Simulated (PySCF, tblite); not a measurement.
# CH4AlCl: Lewis adducts, part 3 of 4

tblite 0.8.0 and PySCF 2.14.0. Atoms count from 0. Earlier steps stand in the parts before.

## 21. Geometry optimisation at PBE0-D3(BJ)/def2-SVP

This step treats C3H10AlClO, `C[O+](C)[AlH-]([CH3])[Cl]`.

What the job is given:

```
{"job": {"xc": "PBE0", "basis": "def2-SVP", "d3": "d3bj", "grid": 1, "kind": "geom"}, "charge": 0, "multiplicity": 1}
C     -0.819270    -0.209904    -0.309918
Al     1.052087     0.157554     0.299486
Cl     2.030499    -1.156789     1.545204
H     -1.193004     0.518124    -1.036515
H     -1.476977    -0.111800     0.561270
H     -1.039041    -1.203554    -0.718934
H      1.483803     1.630081     0.548893
O      2.078200    -0.013796    -1.366291
C      1.667127    -0.457260    -2.639753
C      3.446707     0.325969    -1.302536
H      0.609460    -0.697274    -2.562903
H      1.812804     0.329611    -3.386418
H      2.226609    -1.348767    -2.938324
H      4.073768    -0.541549    -1.527077
H      3.633775     0.657692    -0.280985
H      3.674961     1.136658    -1.999768
```

The log of the run:

```text
step   0  E = -897.41503311  max force = 0.029746
step   1  E = -897.42058284  max force = 0.004055
step   2  E = -897.42092539  max force = 0.002726
step   3  E = -897.42106808  max force = 0.001445
step   4  E = -897.42111915  max force = 0.003178
step   5  E = -897.42133733  max force = 0.002036
step   6  E = -897.42164363  max force = 0.000897
step   7  E = -897.42197315  max force = 0.003298
step   8  E = -897.42234869  max force = 0.004959
step   9  E = -897.42270915  max force = 0.004201
step  10  E = -897.42278421  max force = 0.001315
step  11  E = -897.42288391  max force = 0.002825
step  12  E = -897.42303721  max force = 0.001222
step  13  E = -897.42308473  max force = 0.000430
step  14  E = -897.42309537  max force = 0.000342
optimisation converged
```

Wall time 3.1 min (1 thread of Intel Xeon at 2.70GHz, shared host); peak memory 0.6 GiB.

Step by step:

| step | energy from step 0 (eV) | largest force component (eV/Å) |
| --- | --- | --- |
| 0 | 0.0000 | 1.5296 |
| 1 | -0.1510 | 0.2085 |
| 2 | -0.1603 | 0.1402 |
| 3 | -0.1642 | 0.0743 |
| 4 | -0.1656 | 0.1634 |
| 5 | -0.1715 | 0.1047 |
| 6 | -0.1799 | 0.0461 |
| 7 | -0.1888 | 0.1696 |
| 8 | -0.1991 | 0.2550 |
| 9 | -0.2089 | 0.2160 |
| 10 | -0.2109 | 0.0676 |
| 11 | -0.2136 | 0.1453 |
| 12 | -0.2178 | 0.0628 |
| 13 | -0.2191 | 0.0221 |
| 14 | -0.2194 | 0.0176 |

Distances of close pairs at the start and the end, largest changes first:

```
   bond  before (Å)  after (Å)  change (Å)
Al1–Cl2       2.058      2.164      +0.106
 C0–Al1       2.002      1.957      -0.045
 Al1–H6       1.555      1.592      +0.038
 Al1–O7       1.964      1.989      +0.025
  O7–C8       1.410      1.424      +0.015
  O7–C9       1.411      1.426      +0.014
  C0–H3       1.094      1.103      +0.009
 C8–H10       1.087      1.096      +0.009
```

The next job starts from the end point, and lists it.

```
                         at the end point                value
  point group (found at 0.08 Å tolerance)                   C1
rotational constants (GHz, main isotopes)  2.295, 1.800, 1.327
                        dipole moment (D)                 5.08
```

## 22. Single point (C₃H₁₀AlClO): M06-2X/ma-def2-SVP

Geometry: PBE0-D3(BJ)/def2-SVP.

What the job is given:

```
{"job": {"kind": "sp", "xc": "M06-2X", "basis": "ma-def2-SVP", "grid": 3}, "charge": 0, "multiplicity": 1}
C     -0.810029     0.102715    -0.199435
Al     1.045822     0.689605     0.004815
Cl     2.250916    -0.536892     1.319248
H     -1.280148     0.494229    -1.117590
H     -1.407063     0.484230     0.646839
H     -0.927685    -0.993416    -0.191721
H      1.465020     2.225846    -0.007724
O      1.952214     0.094317    -1.662188
C      1.745269    -1.256410    -2.063879
C      3.301625     0.530657    -1.809546
H      0.668642    -1.452199    -2.002426
H      2.088755    -1.382507    -3.101084
H      2.287060    -1.938079    -1.389507
H      3.962412    -0.059517    -1.155735
H      3.329760     1.584631    -1.507923
H      3.601561     0.429858    -2.863041
```

The log of the run:

```text
coarse grid: 58112 points
cycle   1  E = -897.7414771815  dE =  3.440e-01  |g| = 4.437e-01  |ddm| = 3.684e+00
cycle   2  E = -897.7617118593  dE = -2.023e-02  |g| = 3.886e-01  |ddm| = 1.072e+00
cycle   3  E = -897.7937974725  dE = -3.209e-02  |g| = 6.079e-02  |ddm| = 4.194e-01
cycle   4  E = -897.7943556018  dE = -5.581e-04  |g| = 2.962e-02  |ddm| = 8.590e-02
cycle   5  E = -897.7945457826  dE = -1.902e-04  |g| = 3.654e-03  |ddm| = 4.042e-02
cycle   6  E = -897.7945490865  dE = -3.304e-06  |g| = 1.314e-03  |ddm| = 6.225e-03
final grid: 192576 points
cycle   7  E = -897.7943679190  dE = -5.791e-06  |g| = 2.212e-03  |ddm| = 1.643e-02
cycle   8  E = -897.7943683767  dE = -4.576e-07  |g| = 1.885e-03  |ddm| = 5.657e-03
cycle   9  E = -897.7943691581  dE = -7.815e-07  |g| = 2.794e-04  |ddm| = 2.361e-03
cycle  10  E = -897.7943691726  dE = -1.447e-08  |g| = 6.193e-05  |ddm| = 3.061e-04
cycle  11  E = -897.7943691738  dE = -1.157e-09  |g| = 1.573e-05  |ddm| = 1.479e-04
converged SCF energy = -897.7943691738
```

Wall time 29 s (1 thread of Intel Xeon at 2.70GHz, shared host); peak memory 0.64 GiB.

## 23. Single point (C2H6O): M06-2X/ma-def2-SVP

Geometry: PBE0-D3(BJ)/def2-SVP.

What the job is given:

```
{"job": {"kind": "sp", "xc": "M06-2X", "basis": "ma-def2-SVP", "grid": 3}, "charge": 0, "multiplicity": 1}
O      0.090866    -0.182888    -0.751794
C      1.141785    -0.196939     0.159034
C     -1.124069     0.175513    -0.176863
H      2.054049    -0.491665    -0.378656
H      1.311786     0.799078     0.616902
H      0.971995    -0.920233     0.982815
H     -1.428697    -0.525791     0.626960
H     -1.892942     0.157598    -0.962104
H     -1.094843     1.194315     0.261168
```

The log of the run:

```text
coarse grid: 30376 points
cycle   1  E = -154.7933808244  dE =  2.461e-01  |g| = 4.358e-01  |ddm| = 2.627e+00
cycle   2  E = -154.7855059503  dE =  7.875e-03  |g| = 5.034e-01  |ddm| = 6.921e-01
cycle   3  E = -154.8314447410  dE = -4.594e-02  |g| = 3.651e-02  |ddm| = 3.634e-01
cycle   4  E = -154.8316926024  dE = -2.479e-04  |g| = 6.947e-03  |ddm| = 2.917e-02
cycle   5  E = -154.8317035515  dE = -1.095e-05  |g| = 2.480e-03  |ddm| = 9.025e-03
cycle   6  E = -154.8317051212  dE = -1.570e-06  |g| = 3.161e-04  |ddm| = 2.628e-03
final grid: 101168 points
cycle   7  E = -154.8316593775  dE = -2.210e-06  |g| = 9.251e-04  |ddm| = 6.632e-03
cycle   8  E = -154.8316594851  dE = -1.075e-07  |g| = 7.385e-04  |ddm| = 1.531e-03
cycle   9  E = -154.8316596214  dE = -1.363e-07  |g| = 3.528e-05  |ddm| = 6.550e-04
cycle  10  E = -154.8316596218  dE = -4.384e-10  |g| = 2.129e-05  |ddm| = 8.322e-05
converged SCF energy = -154.8316596218
```


## 24. Single point (C₃H₁₀AlClO): M06-2X/ma-def2-SVP in dichloromethane

Geometry: PBE0-D3(BJ)/def2-SVP.

What the job is given:

```
{"job": {"kind": "sp", "xc": "M06-2X", "basis": "ma-def2-SVP", "grid": 3, "solvent": "dichloromethane"}, "charge": 0, "multiplicity": 1}
C     -0.810029     0.102715    -0.199435
Al     1.045822     0.689605     0.004815
Cl     2.250916    -0.536892     1.319248
H     -1.280148     0.494229    -1.117590
H     -1.407063     0.484230     0.646839
H     -0.927685    -0.993416    -0.191721
H      1.465020     2.225846    -0.007724
O      1.952214     0.094317    -1.662188
C      1.745269    -1.256410    -2.063879
C      3.301625     0.530657    -1.809546
H      0.668642    -1.452199    -2.002426
H      2.088755    -1.382507    -3.101084
H      2.287060    -1.938079    -1.389507
H      3.962412    -0.059517    -1.155735
H      3.329760     1.584631    -1.507923
H      3.601561     0.429858    -2.863041
```

The log of the run:

```text
final grid: 192576 points
cycle   1  E = -897.8058557599  dE = -1.183e-03  |g| = 1.508e-02  |ddm| = 3.506e-01
cycle   2  E = -897.8059350988  dE = -7.934e-05  |g| = 8.107e-03  |ddm| = 5.169e-02
cycle   3  E = -897.8059533650  dE = -1.827e-05  |g| = 2.272e-03  |ddm| = 2.144e-02
cycle   4  E = -897.8059549451  dE = -1.580e-06  |g| = 1.176e-03  |ddm| = 6.538e-03
cycle   5  E = -897.8059552530  dE = -3.079e-07  |g| = 3.045e-04  |ddm| = 1.953e-03
cycle   6  E = -897.8059552748  dE = -2.178e-08  |g| = 3.583e-05  |ddm| = 4.783e-04
cycle   7  E = -897.8059552752  dE = -4.313e-10  |g| = 1.185e-05  |ddm| = 1.030e-04
converged SCF energy = -897.8059552752
```

It took 31 s on 1 thread of Intel Xeon at 2.70GHz, shared host; peak memory 0.79 GiB.

## 25. Single point (C2H6O): M06-2X/ma-def2-SVP in dichloromethane

Geometry: PBE0-D3(BJ)/def2-SVP.

What the job is given:

```
{"job": {"kind": "sp", "xc": "M06-2X", "basis": "ma-def2-SVP", "grid": 3, "solvent": "dichloromethane"}, "charge": 0, "multiplicity": 1}
O      0.090866    -0.182888    -0.751794
C      1.141785    -0.196939     0.159034
C     -1.124069     0.175513    -0.176863
H      2.054049    -0.491665    -0.378656
H      1.311786     0.799078     0.616902
H      0.971995    -0.920233     0.982815
H     -1.428697    -0.525791     0.626960
H     -1.892942     0.157598    -0.962104
H     -1.094843     1.194315     0.261168
```

The log of the run:

```text
final grid: 101168 points
cycle   1  E = -154.8359384905  dE = -4.109e-04  |g| = 1.526e-02  |ddm| = 1.070e-01
cycle   2  E = -154.8359452682  dE = -6.778e-06  |g| = 1.676e-02  |ddm| = 2.807e-02
cycle   3  E = -154.8359971814  dE = -5.191e-05  |g| = 1.424e-03  |ddm| = 1.180e-02
cycle   4  E = -154.8359978821  dE = -7.008e-07  |g| = 5.532e-04  |ddm| = 2.786e-03
cycle   5  E = -154.8359979852  dE = -1.031e-07  |g| = 1.647e-04  |ddm| = 1.169e-03
cycle   6  E = -154.8359979928  dE = -7.597e-09  |g| = 1.249e-05  |ddm| = 2.067e-04
converged SCF energy = -154.8359979928
```

Wall time 5.4 s (1 thread of Intel Xeon at 2.70GHz, shared host); peak memory 0.56 GiB.

## 26. Geometry optimisation with GFN2-xTB

This step treats C4H13AlClN, `[CH3][AlH-]([Cl])[N+](C)(C)C`.

What the job is given:

```
{"job": {"kind": "relax", "xc": "GFN2-xTB", "basis": "xTB"}, "charge": 0, "multiplicity": 1}
C     -0.853000    -0.222000    -0.291800
Al     0.876200     0.426900     0.222800
Cl     2.291600    -1.019900     0.950800
H     -1.527100     0.604100    -0.672700
H     -1.377200    -0.712600     0.573200
H     -0.794500    -0.978300    -1.089500
H      1.395300     1.921400     0.202900
N      2.129000     0.042800    -1.298900
C      2.646500     1.299200    -1.729100
C      1.297700    -0.597700    -2.306800
C      3.134800    -0.842800    -0.802500
H      3.335000     1.225000    -2.588600
H      1.802500     1.973700    -2.013700
H      3.181400     1.790800    -0.907300
H      1.867100    -0.845100    -3.234100
H      0.854000    -1.519100    -1.896400
H      0.485600     0.079800    -2.607000
H      3.894000    -1.140900    -1.566500
H      2.690200    -1.759000    -0.395800
H      3.688900    -0.348500     0.041500
```

The log of the run:

```text
step      E/eV     max force
  0    -641.90482   16.797
  1    -645.21442    8.273
  2    -646.77658    4.025
  3    -647.46877    1.851
  4    -647.78881    0.873
  5    -647.94778    0.468
  6    -648.01776    0.390
  7    -648.05060    0.367
  8    -648.07398    0.326
  9    -648.09582    0.344
 10    -648.11251    0.327
 11    -648.12399    0.229
 12    -648.13219    0.199
 13    -648.13765    0.224
 14    -648.14471    0.300
 15    -648.15597    0.338
 16    -648.16567    0.273
 17    -648.17013    0.171
 18    -648.17247    0.128
 19    -648.17499    0.137
 20    -648.17786    0.143
 21    -648.18029    0.111
 22    -648.18174    0.093
 23    -648.18303    0.091
 24    -648.18450    0.107
 25    -648.18599    0.110
 26    -648.18731    0.089
 27    -648.18834    0.067
 28    -648.18922    0.077
 29    -648.19009    0.077
 30    -648.19084    0.071
 31    -648.19136    0.074
 32    -648.19177    0.060
 33    -648.19222    0.052
 34    -648.19269    0.053
 35    -648.19308    0.042
 36    -648.19339    0.043
 37    -648.19370    0.048
 38    -648.19403    0.050
 39    -648.19431    0.050
 40    -648.19452    0.043
 41    -648.19472    0.041
 42    -648.19500    0.043
 43    -648.19539    0.059
 44    -648.19580    0.060
 45    -648.19606    0.038
 46    -648.19620    0.025
 47    -648.19630    0.026
 48    -648.19641    0.030
 49    -648.19655    0.035
 50    -648.19675    0.036
 51    -648.19703    0.044
 52    -648.19739    0.039
 53    -648.19779    0.047
 54    -648.19821    0.053
 55    -648.19865    0.052
 56    -648.19914    0.049
 57    -648.19965    0.050
 58    -648.20009    0.052
 59    -648.20041    0.046
 60    -648.20065    0.040
 61    -648.20088    0.033
 62    -648.20111    0.045
 63    -648.20139    0.049
 64    -648.20178    0.053
 65    -648.20250    0.059
 66    -648.20303    0.057
 67    -648.20369    0.069
 68    -648.20439    0.075
 69    -648.20493    0.068
 70    -648.20559    0.040
 71    -648.20591    0.036
 72    -648.20614    0.034
 73    -648.20648    0.037
 74    -648.20704    0.060
 75    -648.20772    0.077
 76    -648.20840    0.067
 77    -648.20898    0.050
 78    -648.20949    0.049
 79    -648.20997    0.060
 80    -648.21042    0.042
 81    -648.21076    0.069
 82    -648.21112    0.033
 83    -648.21143    0.035
 84    -648.21170    0.038
 85    -648.21189    0.038
 86    -648.21218    0.036
 87    -648.21256    0.035
 88    -648.21295    0.045
 89    -648.21321    0.078
 90    -648.21358    0.053
 91    -648.21390    0.045
 92    -648.21436    0.033
 93    -648.21471    0.041
 94    -648.21512    0.041
 95    -648.21556    0.046
 96    -648.21619    0.089
 97    -648.21658    0.118
 98    -648.21780    0.074
 99    -648.21924    0.062
100    -648.22054    0.078
101    -648.22209    0.089
102    -648.22383    0.105
103    -648.22518    0.085
104    -648.22577    0.074
105    -648.22709    0.068
106    -648.23053    0.097
107    -648.23224    0.111
108    -648.23366    0.091
109    -648.23510    0.116
110    -648.23724    0.134
111    -648.24017    0.168
112    -648.24270    0.163
113    -648.24613    0.158
114    -648.24974    0.145
115    -648.25333    0.164
116    -648.25605    0.149
117    -648.25936    0.129
118    -648.26213    0.105
119    -648.26501    0.111
120    -648.27009    0.166
121    -648.27462    0.160
122    -648.27862    0.119
123    -648.28106    0.102
124    -648.28313    0.102
125    -648.28512    0.118
126    -648.28691    0.107
127    -648.28868    0.144
128    -648.29058    0.128
129    -648.29233    0.098
130    -648.29537    0.083
131    -648.29766    0.096
132    -648.30066    0.088
133    -648.30332    0.103
134    -648.30595    0.097
135    -648.30854    0.094
136    -648.31105    0.083
137    -648.31306    0.067
138    -648.31460    0.078
139    -648.31589    0.077
140    -648.31712    0.068
141    -648.31825    0.088
142    -648.31944    0.092
143    -648.32065    0.084
144    -648.32246    0.083
145    -648.32348    0.078
146    -648.32483    0.078
147    -648.32583    0.074
148    -648.32673    0.063
149    -648.32759    0.072
150    -648.32855    0.061
151    -648.32938    0.076
152    -648.32995    0.075
153    -648.33033    0.049
154    -648.33061    0.035
155    -648.33083    0.036
156    -648.33101    0.034
157    -648.33118    0.026
158    -648.33139    0.028
159    -648.33167    0.051
160    -648.33202    0.064
161    -648.33237    0.054
162    -648.33268    0.038
163    -648.33301    0.051
164    -648.33342    0.059
165    -648.33393    0.075
166    -648.33444    0.067
167    -648.33480    0.039
168    -648.33505    0.037
169    -648.33529    0.042
170    -648.33555    0.029
171    -648.33571    0.024
172    -648.33581    0.020
173    -648.33588    0.022
174    -648.33595    0.019
175    -648.33601    0.017
176    -648.33605    0.017
177    -648.33609    0.020
178    -648.33612    0.021
179    -648.33615    0.022
180    -648.33618    0.018
181    -648.33620    0.014
182    -648.33623    0.011
183    -648.33627    0.013
184    -648.33633    0.018
185    -648.33639    0.021
186    -648.33647    0.025
187    -648.33655    0.027
188    -648.33665    0.026
189    -648.33675    0.026
190    -648.33685    0.020
191    -648.33692    0.017
192    -648.33696    0.012
193    -648.33699    0.012
194    -648.33701    0.011
195    -648.33704    0.011
196    -648.33706    0.014
197    -648.33708    0.014
198    -648.33710    0.018
199    -648.33713    0.014
200    -648.33717    0.013
201    -648.33722    0.015
202    -648.33726    0.019
203    -648.33731    0.020
204    -648.33738    0.020
205    -648.33748    0.021
206    -648.33759    0.030
207    -648.33769    0.028
208    -648.33776    0.046
209    -648.33788    0.024
210    -648.33804    0.026
211    -648.33843    0.039
212    -648.33872    0.054
213    -648.33896    0.053
214    -648.33938    0.062
215    -648.34002    0.067
216    -648.34113    0.062
217    -648.34177    0.152
218    -648.34109    0.138
219    -648.34303    0.141
220    -648.34339    0.085
221    -648.34390    0.042
222    -648.34444    0.083
223    -648.34484    0.071
224    -648.34504    0.089
225    -648.34533    0.025
226    -648.34551    0.027
227    -648.34576    0.044
228    -648.34590    0.041
229    -648.34617    0.047
230    -648.34641    0.041
231    -648.34669    0.043
232    -648.34695    0.029
233    -648.34680    0.125
234    -648.34736    0.026
235    -648.34756    0.024
236    -648.34744    0.133
237    -648.34805    0.023
238    -648.34819    0.017
239    -648.34818    0.076
240    -648.34835    0.015
241    -648.34840    0.016
242    -648.34849    0.026
243    -648.34852    0.015
244    -648.34857    0.010
245    -648.34860    0.009
```

Step by step: (not every step is listed)

```csv
step,energy from step 0 (eV),largest force (eV/Å)
0,0.0000,16.7972
1,-3.3096,8.2733
2,-4.8718,4.0247
3,-5.5639,1.8508
4,-5.8840,0.8727
5,-6.0430,0.4679
6,-6.1129,0.3897
7,-6.1458,0.3671
8,-6.1692,0.3261
31,-6.2865,0.0738
54,-6.2934,0.0531
77,-6.3042,0.0504
100,-6.3157,0.0782
123,-6.3762,0.1019
146,-6.4200,0.0778
169,-6.4305,0.0421
192,-6.4321,0.0120
215,-6.4352,0.0672
238,-6.4434,0.0167
240,-6.4435,0.0153
241,-6.4436,0.0164
242,-6.4437,0.0262
243,-6.4437,0.0154
244,-6.4438,0.0103
245,-6.4438,0.0092
```

Distances of close pairs at the start and the end, largest changes first:

```csv
bond,before (Å),after (Å),change (Å)
Cl2–C10,1.954,3.500,+1.547
Cl2–H18,1.587,2.961,+1.374
Al1–N7,2.008,2.110,+0.102
Al1–Cl2,2.151,2.052,-0.099
C0–Al1,1.917,2.002,+0.084
C0–H3,1.132,1.096,-0.036
C10–H19,1.124,1.090,-0.034
C0–H4,1.124,1.095,-0.030
```

The next job starts from the end point, and lists it.

## 27. Vibrational analysis with GFN2-xTB

What the job is given:

```
{"job": {"kind": "ir", "xc": "GFN2-xTB", "basis": "xTB"}, "charge": 0, "multiplicity": 1}
C     -0.854245     0.420289    -0.222803
Al     0.925663    -0.277529     0.369899
Cl     1.098758    -2.258549     0.877414
H     -1.237207     0.123000    -1.205915
H     -0.891091     1.513899    -0.197683
H     -1.617899     0.087889     0.490448
H      1.813752     0.661790     1.239992
N      2.136464    -0.131835    -1.352104
C      2.102194     1.264456    -1.758944
C      1.668432    -0.987218    -2.432355
C      3.493198    -0.498416    -0.971959
H      2.796487     1.462998    -2.581870
H      1.092454     1.525553    -2.067898
H      2.367250     1.884908    -0.904054
H      2.302817    -0.895817    -3.320654
H      1.668741    -2.023097    -2.095116
H      0.647418    -0.712943    -2.693347
H      4.200185    -0.332761    -1.791705
H      3.513626    -1.547514    -0.680942
H      3.790857     0.098709    -0.110062
```

The log of the run:

```text
mode    cm-1     km/mol
  1      55.2      0.11
  2      75.2      0.14
  3     105.5      2.33
  4     124.7      1.03
  5     141.1      1.44
  6     161.5      0.38
  7     177.3      1.21
  8     204.0      0.12
  9     246.7      0.64
 10     249.0      7.69
 11     264.3      0.49
 12     421.7      0.06
 13     424.7      0.36
 14     461.0     16.53
 15     484.1     21.76
 16     508.2     38.40
 17     523.2     11.37
 18     617.9     46.99
 19     656.7    385.91
 20     689.2    517.50
 21     883.3     33.35
 22    1022.0      0.03
 23    1040.5      5.97
 24    1041.6     10.49
 25    1077.6      7.77
 26    1081.7      9.51
 27    1221.7      3.68
 28    1258.7      1.43
 29    1266.3      4.31
 30    1348.6     14.57
 31    1404.7      4.00
 32    1406.5      5.00
 33    1428.5      8.26
 34    1456.3      0.12
 35    1468.3      1.71
 36    1469.9      3.72
 37    1472.2     12.37
 38    1474.0      5.89
 39    1482.1      4.09
 40    1489.5     26.47
 41    1493.9      7.47
 42    1707.0    282.61
 43    2907.3     57.14
 44    2921.4     63.12
 45    2935.9      9.77
 46    2938.0     18.39
 47    2940.8     50.39
 48    2943.6    102.61
 49    3005.5      4.52
 50    3015.7     10.77
 51    3016.3      4.96
 52    3021.1     12.27
 53    3023.0     27.37
 54    3033.7     18.45
ZPE 426.400  H(298)-E 460.247  G(298)-E 330.589 kJ/mol  S 434.87 J/(mol K)
```

The strongest bands and the atoms that carry them (share of the mass-weighted mode):

```csv
cm⁻¹,km/mol,atoms
618,47.0,"C0 38 %, Al1 29 %, H3 14 %, H6 13 %"
657,385.9,H6 69 %
689,517.5,"H6 52 %, Al1 23 %, H4 12 %"
1707,282.6,H6 96 %
2907,57.1,"H3 65 %, H5 26 %"
2921,63.1,"H5 51 %, H4 21 %, H3 20 %"
2941,50.4,"H4 56 %, H11 13 %, H5 12 %"
2944,102.6,"H11 44 %, H4 17 %, H14 14 %, H17 13 %"
```

## 28. Optimising the geometry at PBE0-D3(BJ)/def2-SVP

This step treats C₄H₁₃AlClN, `[CH3][AlH-]([Cl])[N+](C)(C)C`.

Settings changed since step 27:

```diff
@@ -1,2 +1,2 @@
-{"job": {"kind": "ir", "xc": "GFN2-xTB", "basis": "xTB"}, "charge": 0, "multiplicity": 1}
+{"job": {"xc": "PBE0", "basis": "def2-SVP", "d3": "d3bj", "grid": 1, "kind": "geom"}, "charge": 0, "multiplicity": 1}
 C     -0.854245     0.420289    -0.222803
```

The log of the run:

```text
step   0  E = -916.83740310  max force = 0.034892
step   1  E = -916.84406371  max force = 0.003384
step   2  E = -916.84440876  max force = 0.001915
step   3  E = -916.84450087  max force = 0.000689
step   4  E = -916.84454196  max force = 0.000641
step   5  E = -916.84461718  max force = 0.000578
step   6  E = -916.84465992  max force = 0.000268
step   7  E = -916.84466981  max force = 0.000186
optimisation converged
```

It took 2.9 min on 1 thread of Intel Xeon at 2.70GHz, shared host; peak memory 0.71 GiB.

Step by step:

| step | energy from step 0 (eV) | largest force component (eV/Å) |
| --- | --- | --- |
| 0 | 0.0000 | 1.7942 |
| 1 | -0.1812 | 0.1740 |
| 2 | -0.1906 | 0.0985 |
| 3 | -0.1931 | 0.0354 |
| 4 | -0.1943 | 0.0330 |
| 5 | -0.1963 | 0.0297 |
| 6 | -0.1975 | 0.0138 |
| 7 | -0.1977 | 0.0096 |

Distances of close pairs at the start and the end, largest changes first:

```csv
bond,before (Å),after (Å),change (Å)
Al1–Cl2,2.052,2.171,+0.118
Al1–H6,1.558,1.600,+0.042
C0–Al1,2.002,1.964,-0.038
Al1–N7,2.110,2.073,-0.037
N7–C10,1.456,1.470,+0.014
N7–C9,1.455,1.469,+0.014
N7–C8,1.455,1.468,+0.013
C8–H12,1.088,1.098,+0.010
```

The end geometry stands in the next job.

```csv
at the end point,value
point group (found at 0.08 Å tolerance),C1
"rotational constants (GHz, main isotopes)","2.046, 1.350, 1.040"
dipole moment (D),5.74
```

(Continued in part 4 of 4.)
